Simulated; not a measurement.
# Zn started in the widest void in zincblende SiGe, 65 atoms, charge +2

Wanted: path and barrier of the jump (PBEsol and HSE06).

Method: density functional theory, PAW datasets, plane waves.

### 1 The starting cell

65 atoms (32 Si, 32 Ge, 1 Zn); a = 11.079 Å, b = 11.079 Å, c = 11.079 Å, α = 90.00°, β = 90.00°, γ = 90.00°. All atoms were shaken off their sites by about 0.02 Å along each axis. Defect site 1: (0.500, 0.500, 0.750).

Steps to follow: (2) PBEsol relaxation at the single k point (¼, ¼, ¼), on 1 × NVIDIA GB200 with 8 threads of Arm Neoverse-V2; (3) HSE06 single point at the single k point (¼, ¼, ¼), on 1 × NVIDIA GB200 with 8 threads of Arm Neoverse-V2; (4) PBEsol band at the single k point (¼, ¼, ¼), on 1 × NVIDIA GB200 with 8 threads of Arm Neoverse-V2; (5) HSE06 single point at the single k point (¼, ¼, ¼), on 1 × NVIDIA GB200 with 8 threads of Arm Neoverse-V2.

### 2 Relaxing the atoms with PBEsol

in.yaml reads:

```yaml
crystal:
  lattice:
    - [11.079496, 0.000000, 0.000000]
    - [0.000000, 11.079496, 0.000000]
    - [0.000000, 0.000000, 11.079496]
  atoms:
    - { symbol: Si, position: [0.001102, 0.998674, 0.003460] }
    - { symbol: Si, position: [0.000134, 0.000590, 0.500802] }
    - { symbol: Si, position: [0.004126, 0.498377, 0.999800] }
    - { symbol: Si, position: [0.999039, 0.500145, 0.497883] }
    - { symbol: Si, position: [0.500550, 0.999988, 0.003333] }
    - { symbol: Si, position: [0.498888, 0.000256, 0.500225] }
    - { symbol: Si, position: [0.500903, 0.499869, 0.995921] }
    - { symbol: Si, position: [0.498475, 0.502606, 0.497306] }
    - { symbol: Si, position: [0.250956, 0.246833, 0.000485] }
    - { symbol: Si, position: [0.246929, 0.248613, 0.499249] }
    - { symbol: Si, position: [0.249701, 0.748444, 0.996908] }
    - { symbol: Si, position: [0.246010, 0.750163, 0.502276] }
    - { symbol: Si, position: [0.750353, 0.249745, 0.998358] }
    - { symbol: Si, position: [0.748883, 0.249756, 0.496853] }
    - { symbol: Si, position: [0.750018, 0.750861, 0.999946] }
    - { symbol: Si, position: [0.751347, 0.748320, 0.499339] }
    - { symbol: Si, position: [0.248049, 0.002877, 0.252939] }
    - { symbol: Si, position: [0.252944, 0.001642, 0.750185] }
    - { symbol: Si, position: [0.254656, 0.498050, 0.250792] }
    - { symbol: Si, position: [0.251662, 0.501933, 0.751313] }
    - { symbol: Si, position: [0.749688, 0.998427, 0.251055] }
    - { symbol: Si, position: [0.752529, 0.000323, 0.753314] }
    - { symbol: Si, position: [0.749674, 0.501183, 0.249548] }
    - { symbol: Si, position: [0.749751, 0.500036, 0.747808] }
    - { symbol: Si, position: [0.996662, 0.249051, 0.252462] }
    - { symbol: Si, position: [0.999120, 0.252456, 0.749750] }
    - { symbol: Si, position: [0.000802, 0.750622, 0.253038] }
    - { symbol: Si, position: [0.999972, 0.749977, 0.749438] }
    - { symbol: Si, position: [0.502344, 0.249620, 0.248814] }
    - { symbol: Si, position: [0.499761, 0.250511, 0.748503] }
    - { symbol: Si, position: [0.501864, 0.751023, 0.251584] }
    - { symbol: Si, position: [0.499096, 0.750512, 0.749470] }
    - { symbol: Ge, position: [0.124708, 0.123604, 0.123634] }
    - { symbol: Ge, position: [0.124282, 0.125728, 0.623030] }
    - { symbol: Ge, position: [0.127940, 0.626190, 0.123265] }
    - { symbol: Ge, position: [0.124675, 0.623553, 0.621584] }
    - { symbol: Ge, position: [0.621922, 0.124330, 0.122436] }
    - { symbol: Ge, position: [0.622044, 0.126177, 0.622672] }
    - { symbol: Ge, position: [0.625138, 0.627112, 0.126410] }
    - { symbol: Ge, position: [0.622970, 0.627960, 0.625546] }
    - { symbol: Ge, position: [0.372094, 0.377363, 0.126179] }
    - { symbol: Ge, position: [0.374353, 0.373739, 0.623927] }
    - { symbol: Ge, position: [0.375274, 0.873674, 0.126193] }
    - { symbol: Ge, position: [0.374490, 0.872015, 0.626227] }
    - { symbol: Ge, position: [0.875705, 0.376359, 0.123963] }
    - { symbol: Ge, position: [0.874206, 0.375111, 0.626418] }
    - { symbol: Ge, position: [0.875395, 0.877149, 0.127144] }
    - { symbol: Ge, position: [0.874086, 0.876687, 0.626357] }
    - { symbol: Ge, position: [0.375612, 0.125922, 0.375718] }
    - { symbol: Ge, position: [0.373843, 0.120277, 0.872875] }
    - { symbol: Ge, position: [0.376760, 0.622710, 0.375435] }
    - { symbol: Ge, position: [0.370653, 0.627809, 0.875096] }
    - { symbol: Ge, position: [0.872175, 0.123331, 0.377077] }
    - { symbol: Ge, position: [0.873498, 0.121925, 0.877883] }
    - { symbol: Ge, position: [0.875939, 0.623469, 0.374817] }
    - { symbol: Ge, position: [0.876654, 0.627039, 0.877196] }
    - { symbol: Ge, position: [0.123766, 0.376999, 0.375363] }
    - { symbol: Ge, position: [0.125347, 0.374557, 0.872456] }
    - { symbol: Ge, position: [0.121768, 0.875587, 0.376640] }
    - { symbol: Ge, position: [0.122741, 0.871250, 0.873818] }
    - { symbol: Ge, position: [0.625733, 0.377909, 0.376047] }
    - { symbol: Ge, position: [0.624125, 0.377223, 0.879677] }
    - { symbol: Ge, position: [0.622648, 0.876343, 0.372859] }
    - { symbol: Ge, position: [0.624005, 0.877995, 0.871382] }
    - { symbol: Zn, position: [0.500179, 0.501502, 0.747312] }
  symmetry: { detect: false }
kpoints:
  mp_grid: { grid: [1, 1, 1], shift: [0.25, 0.25, 0.25] }
hamiltonian:
  xc: pbesol
total_charge: 2
scf:
  occupations: { method: fermi_dirac, width: 0.01 }
relax:
  f_tol: 0.03
  max_steps: 80
  escape_saddle: false
  adjacent_minimum: "off"
output:
  forces: true
  eigenvalues: true
  populations: true
  charged_corrections: { epsilon: 14 }
```

Started as:

```
$ dft run in.yaml --threads 8 --pin off --max-ram 118750MiB --runs-dir r --events-out ev --progress --plain --backend cuda --devices 0, --max-vram 170GiB
```

Only the run's report was kept, not its log:

```csv
item,value
plane waves,26745
k points,1
bands,358
electrons,586
SCF iterations of the last step,6
free energy (eV),-159292.6197
E at zero smearing (eV),-159292.6197
Fermi energy (eV),7.489
largest force (eV/Å),0.011 on atom 65
monopole term (eV),0.527
```

Run time: 4.4 s. Hardware: 1 × NVIDIA GB200 with 8 threads of Arm Neoverse-V2, shared host; peak host memory 2 GiB.

Recorded steps of the relaxation:

```csv
accepted step,energy change (eV),largest force component (eV/Å),SCF cycles
1,0.000,1.357,7
2,-0.920,0.285,6
3,-0.969,0.066,6
4,-0.973,0.038,7
5,-0.976,0.008,6
```

Largest shifts, less the median shift:

```csv
atom,shift (Å),dx,dy,dz
Ge42,0.138,-0.089,-0.072,-0.076
Si11,0.135,-0.050,0.081,0.097
Si10,0.128,-0.063,-0.075,-0.083
Si13,0.107,0.054,-0.044,0.081
Ge40,0.105,0.079,0.034,-0.060
Si16,0.103,0.043,0.083,-0.042
Ge62,0.102,0.066,-0.077,0.013
Si7,0.088,-0.008,0.010,0.087
```

Neighbours of the placed atom Zn65, before and after:

```csv
atom,before (Å),after (Å),own shift (Å)
Ge42,2.412,2.508,0.137
Ge40,2.374,2.517,0.108
Ge62,2.436,2.518,0.104
Ge52,2.454,2.519,0.068
Si8,2.770,2.777,0.034
Si30,2.781,2.778,0.041
Si20,2.754,2.784,0.067
Si24,2.765,2.833,0.051
```

At the single k point (¼, ¼, ¼) the filled levels end at 7.248 eV and the empty ones begin at 7.722 eV, a spacing of 0.47 eV.

### 3 Single point with HSE06

in.yaml reads:

```yaml
crystal:
  lattice:
    - [11.079496, 0.000000, 0.000000]
    - [0.000000, 11.079496, 0.000000]
    - [0.000000, 0.000000, 11.079496]
  atoms:
    - { symbol: Si, position: [0.999851, 0.000205, 0.000293] }
    - { symbol: Si, position: [0.998948, 0.999395, 0.498789] }
    - { symbol: Si, position: [0.000374, 0.500486, 0.999560] }
    - { symbol: Si, position: [0.999309, 0.499958, 0.500456] }
    - { symbol: Si, position: [0.499996, 0.000875, 0.999577] }
    - { symbol: Si, position: [0.499496, 0.999817, 0.500429] }
    - { symbol: Si, position: [0.500371, 0.500747, 0.003704] }
    - { symbol: Si, position: [0.499147, 0.499658, 0.496749] }
    - { symbol: Si, position: [0.249085, 0.249565, 0.000454] }
    - { symbol: Si, position: [0.241466, 0.241809, 0.491663] }
    - { symbol: Si, position: [0.245445, 0.755694, 0.005527] }
    - { symbol: Si, position: [0.249082, 0.750587, 0.499437] }
    - { symbol: Si, position: [0.755450, 0.245690, 0.005613] }
    - { symbol: Si, position: [0.750091, 0.249557, 0.499431] }
    - { symbol: Si, position: [0.750934, 0.751433, 0.001310] }
    - { symbol: Si, position: [0.755485, 0.755776, 0.495479] }
    - { symbol: Si, position: [0.248517, 0.999351, 0.249185] }
    - { symbol: Si, position: [0.250113, 0.999829, 0.749789] }
    - { symbol: Si, position: [0.250079, 0.499964, 0.249689] }
    - { symbol: Si, position: [0.246416, 0.499584, 0.749450] }
    - { symbol: Si, position: [0.749987, 0.000264, 0.250129] }
    - { symbol: Si, position: [0.749275, 0.000849, 0.750291] }
    - { symbol: Si, position: [0.749270, 0.500444, 0.250711] }
    - { symbol: Si, position: [0.753287, 0.500874, 0.750692] }
    - { symbol: Si, position: [0.998900, 0.248999, 0.249249] }
    - { symbol: Si, position: [0.999310, 0.250645, 0.749775] }
    - { symbol: Si, position: [0.999870, 0.750492, 0.249994] }
    - { symbol: Si, position: [0.000391, 0.749772, 0.750282] }
    - { symbol: Si, position: [0.499527, 0.250623, 0.249589] }
    - { symbol: Si, position: [0.499128, 0.246978, 0.749488] }
    - { symbol: Si, position: [0.499998, 0.749762, 0.250719] }
    - { symbol: Si, position: [0.500391, 0.753879, 0.750579] }
    - { symbol: Ge, position: [0.124538, 0.125033, 0.124977] }
    - { symbol: Ge, position: [0.122500, 0.123027, 0.626416] }
    - { symbol: Ge, position: [0.124120, 0.624695, 0.126267] }
    - { symbol: Ge, position: [0.124348, 0.626261, 0.623621] }
    - { symbol: Ge, position: [0.624285, 0.124516, 0.126319] }
    - { symbol: Ge, position: [0.625778, 0.124854, 0.623631] }
    - { symbol: Ge, position: [0.626767, 0.627242, 0.126126] }
    - { symbol: Ge, position: [0.630369, 0.630974, 0.620031] }
    - { symbol: Ge, position: [0.373614, 0.374146, 0.125053] }
    - { symbol: Ge, position: [0.366551, 0.367168, 0.616950] }
    - { symbol: Ge, position: [0.376990, 0.876488, 0.126314] }
    - { symbol: Ge, position: [0.373636, 0.875231, 0.623946] }
    - { symbol: Ge, position: [0.876059, 0.377456, 0.126356] }
    - { symbol: Ge, position: [0.874623, 0.374167, 0.623971] }
    - { symbol: Ge, position: [0.875692, 0.876194, 0.126005] }
    - { symbol: Ge, position: [0.876068, 0.876548, 0.627242] }
    - { symbol: Ge, position: [0.376168, 0.122955, 0.372731] }
    - { symbol: Ge, position: [0.373280, 0.124864, 0.876115] }
    - { symbol: Ge, position: [0.373264, 0.626311, 0.374686] }
    - { symbol: Ge, position: [0.369981, 0.630628, 0.880472] }
    - { symbol: Ge, position: [0.874647, 0.125042, 0.374888] }
    - { symbol: Ge, position: [0.876128, 0.124455, 0.874501] }
    - { symbol: Ge, position: [0.876167, 0.624691, 0.374235] }
    - { symbol: Ge, position: [0.875762, 0.627315, 0.877101] }
    - { symbol: Ge, position: [0.122518, 0.376558, 0.372887] }
    - { symbol: Ge, position: [0.124355, 0.373754, 0.876143] }
    - { symbol: Ge, position: [0.124598, 0.875101, 0.374859] }
    - { symbol: Ge, position: [0.124127, 0.876454, 0.874548] }
    - { symbol: Ge, position: [0.625796, 0.373749, 0.374705] }
    - { symbol: Ge, position: [0.630307, 0.370224, 0.880759] }
    - { symbol: Ge, position: [0.624261, 0.876489, 0.374393] }
    - { symbol: Ge, position: [0.626785, 0.876258, 0.877111] }
    - { symbol: Zn, position: [0.497644, 0.497673, 0.747355] }
  symmetry: { detect: false }
kpoints:
  mp_grid: { grid: [1, 1, 1], shift: [0.25, 0.25, 0.25] }
hamiltonian:
  xc: hse06
total_charge: 2
scf:
  occupations: { method: fermi_dirac, width: 0.01 }
output:
  forces: true
  eigenvalues: true
  populations: true
  charged_corrections: { epsilon: 14 }
  eigenstates: { kpoints: [[0.25, 0.25, 0.25]], e_range: [-6.0, 6.0], localisation: true }
```

Started as:

```
$ dft run in.yaml --threads 8 --pin off --max-ram 118750MiB --runs-dir r --events-out ev --progress --plain --backend cuda --devices 0, --max-vram 170GiB
```

The log of this run was not kept. Its report gave:

```csv
item,value
plane waves,26745
k points,1
bands,358
electrons,586
SCF iterations,22
outer exchange loops,2
free energy (eV),-161159.6944
E at zero smearing (eV),-161159.6944
Fermi energy (eV),7.542
largest force (eV/Å),0.092 on atom 52
monopole term (eV),0.527
```

Wall time 23 s (1 × NVIDIA GB200 with 8 threads of Arm Neoverse-V2, shared host); peak host memory 4.3 GiB.

Spacing of the frontier levels at the single k point (¼, ¼, ¼): 1.13 eV (6.973 to 8.104 eV).

The states next to the gap (eigenstates.tsv), from the top filled level:

```csv
level (eV),spin,filling,atoms sharing it,main element,its share,largest atom
-0.59,both,2.00,56.7,Si,0.50,–
-0.59,both,2.00,56.6,Si,0.50,–
-0.57,both,2.00,55.0,Si,0.51,–
0.00,both,2.00,64.3,Si,0.50,–
0.00,both,2.00,64.3,Si,0.50,–
1.13,both,0.00,20.1,Si,0.46,Zn65 (0.18)
```

The largest force by HSE06 is only 0.09 eV/Å (on Ge52), so the positions lie close to this level's own in this cell.

### 4 Elastic band between the two sites

in.yaml, as its differences from that of step 3:

```diff
@@ -75,3 +75,3 @@
 hamiltonian:
-  xc: hse06
+  xc: pbesol
 total_charge: 2
@@ -79,7 +79,72 @@
   occupations: { method: fermi_dirac, width: 0.01 }
-output:
-  forces: true
-  eigenvalues: true
-  populations: true
-  charged_corrections: { epsilon: 14 }
-  eigenstates: { kpoints: [[0.25, 0.25, 0.25]], e_range: [-6.0, 6.0], localisation: true }
+neb:
+  images: 5
+  f_tol: 0.06
+  max_iterations: 90
+  relax_end_points: true
+  final_atoms:
+    - { symbol: Si, position: [0.999851, 0.000205, 0.000293] }
+    - { symbol: Si, position: [0.998948, 0.999395, 0.498789] }
+    - { symbol: Si, position: [0.000374, 0.500486, 0.999560] }
+    - { symbol: Si, position: [0.999309, 0.499958, 0.500456] }
+    - { symbol: Si, position: [0.499996, 0.000875, 0.999577] }
+    - { symbol: Si, position: [0.499496, 0.999817, 0.500429] }
+    - { symbol: Si, position: [0.500371, 0.500747, 0.003704] }
+    - { symbol: Si, position: [0.499147, 0.499658, 0.496749] }
+    - { symbol: Si, position: [0.249085, 0.249565, 0.000454] }
+    - { symbol: Si, position: [0.241466, 0.241809, 0.491663] }
+    - { symbol: Si, position: [0.245445, 0.755694, 0.005527] }
+    - { symbol: Si, position: [0.249082, 0.750587, 0.499437] }
+    - { symbol: Si, position: [0.755450, 0.245690, 0.005613] }
+    - { symbol: Si, position: [0.750091, 0.249557, 0.499431] }
+    - { symbol: Si, position: [0.750934, 0.751433, 0.001310] }
+    - { symbol: Si, position: [0.755485, 0.755776, 0.495479] }
+    - { symbol: Si, position: [0.248517, 0.999351, 0.249185] }
+    - { symbol: Si, position: [0.250113, 0.999829, 0.749789] }
+    - { symbol: Si, position: [0.250079, 0.499964, 0.249689] }
+    - { symbol: Si, position: [0.246416, 0.499584, 0.749450] }
+    - { symbol: Si, position: [0.749987, 0.000264, 0.250129] }
+    - { symbol: Si, position: [0.749275, 0.000849, 0.750291] }
+    - { symbol: Si, position: [0.749270, 0.500444, 0.250711] }
+    - { symbol: Si, position: [0.753287, 0.500874, 0.750692] }
+    - { symbol: Si, position: [0.998900, 0.248999, 0.249249] }
+    - { symbol: Si, position: [0.999310, 0.250645, 0.749775] }
+    - { symbol: Si, position: [0.999870, 0.750492, 0.249994] }
+    - { symbol: Si, position: [0.000391, 0.749772, 0.750282] }
+    - { symbol: Si, position: [0.499527, 0.250623, 0.249589] }
+    - { symbol: Si, position: [0.499128, 0.246978, 0.749488] }
+    - { symbol: Si, position: [0.499998, 0.749762, 0.250719] }
+    - { symbol: Si, position: [0.500391, 0.753879, 0.750579] }
+    - { symbol: Ge, position: [0.124538, 0.125033, 0.124977] }
+    - { symbol: Ge, position: [0.122500, 0.123027, 0.626416] }
+    - { symbol: Ge, position: [0.124120, 0.624695, 0.126267] }
+    - { symbol: Ge, position: [0.124348, 0.626261, 0.623621] }
+    - { symbol: Ge, position: [0.624285, 0.124516, 0.126319] }
+    - { symbol: Ge, position: [0.625778, 0.124854, 0.623631] }
+    - { symbol: Ge, position: [0.626767, 0.627242, 0.126126] }
+    - { symbol: Ge, position: [0.630369, 0.630974, 0.620031] }
+    - { symbol: Ge, position: [0.373614, 0.374146, 0.125053] }
+    - { symbol: Ge, position: [0.366551, 0.367168, 0.616950] }
+    - { symbol: Ge, position: [0.376990, 0.876488, 0.126314] }
+    - { symbol: Ge, position: [0.373636, 0.875231, 0.623946] }
+    - { symbol: Ge, position: [0.876059, 0.377456, 0.126356] }
+    - { symbol: Ge, position: [0.874623, 0.374167, 0.623971] }
+    - { symbol: Ge, position: [0.875692, 0.876194, 0.126005] }
+    - { symbol: Ge, position: [0.876068, 0.876548, 0.627242] }
+    - { symbol: Ge, position: [0.376168, 0.122955, 0.372731] }
+    - { symbol: Ge, position: [0.373280, 0.124864, 0.876115] }
+    - { symbol: Ge, position: [0.373264, 0.626311, 0.374686] }
+    - { symbol: Ge, position: [0.369981, 0.630628, 0.880472] }
+    - { symbol: Ge, position: [0.874647, 0.125042, 0.374888] }
+    - { symbol: Ge, position: [0.876128, 0.124455, 0.874501] }
+    - { symbol: Ge, position: [0.876167, 0.624691, 0.374235] }
+    - { symbol: Ge, position: [0.875762, 0.627315, 0.877101] }
+    - { symbol: Ge, position: [0.122518, 0.376558, 0.372887] }
+    - { symbol: Ge, position: [0.124355, 0.373754, 0.876143] }
+    - { symbol: Ge, position: [0.124598, 0.875101, 0.374859] }
+    - { symbol: Ge, position: [0.124127, 0.876454, 0.874548] }
+    - { symbol: Ge, position: [0.625796, 0.373749, 0.374705] }
+    - { symbol: Ge, position: [0.630307, 0.370224, 0.880759] }
+    - { symbol: Ge, position: [0.624261, 0.876489, 0.374393] }
+    - { symbol: Ge, position: [0.626785, 0.876258, 0.877111] }
+    - { symbol: Zn, position: [0.372644, 0.622673, 0.622355] }
```

Started as:

```
$ dft run in.yaml --threads 8 --pin off --max-ram 118750MiB --runs-dir r --events-out ev --progress --plain --backend cuda --devices 0, --max-vram 170GiB
```

From the report of the run (the log itself wasn't saved):

```csv
item,value
plane waves,26745
k points,1
bands,358
electrons,586
SCF iterations of the last step,6
free energy (eV),-159292.4136
E at zero smearing (eV),-159292.4136
Fermi energy (eV),7.640
largest force (eV/Å),0.009 on atom 42
```

It took 22 s on 1 × NVIDIA GB200 with 8 threads of Arm Neoverse-V2, shared host; peak host memory 2.9 GiB.

The converged band, image by image:

```csv
image,path (Å),energy (eV),Zn65: x,y,z (Å)
0,0.00,0.000,5.514,5.514,8.280
1,0.41,0.045,5.352,5.700,8.124
2,0.82,0.160,5.129,5.934,7.901
3,1.23,0.206,4.901,6.170,7.674
4,1.71,0.149,4.638,6.440,7.411
5,2.18,-0.013,4.379,6.707,7.151
6,2.65,-0.107,4.169,6.939,6.942
```

At the highest image the nearest atoms to Zn65 are Si8 at 2.44 Å, Si20 at 2.44 Å, Ge40 at 2.45 Å, Ge52 at 2.45 Å, Si32 at 2.47 Å.

The barrier read from these images is 0.21 eV, at the single k point (¼, ¼, ¼) in a cell of 65 atoms.

(Continued in part 2 of 2.)
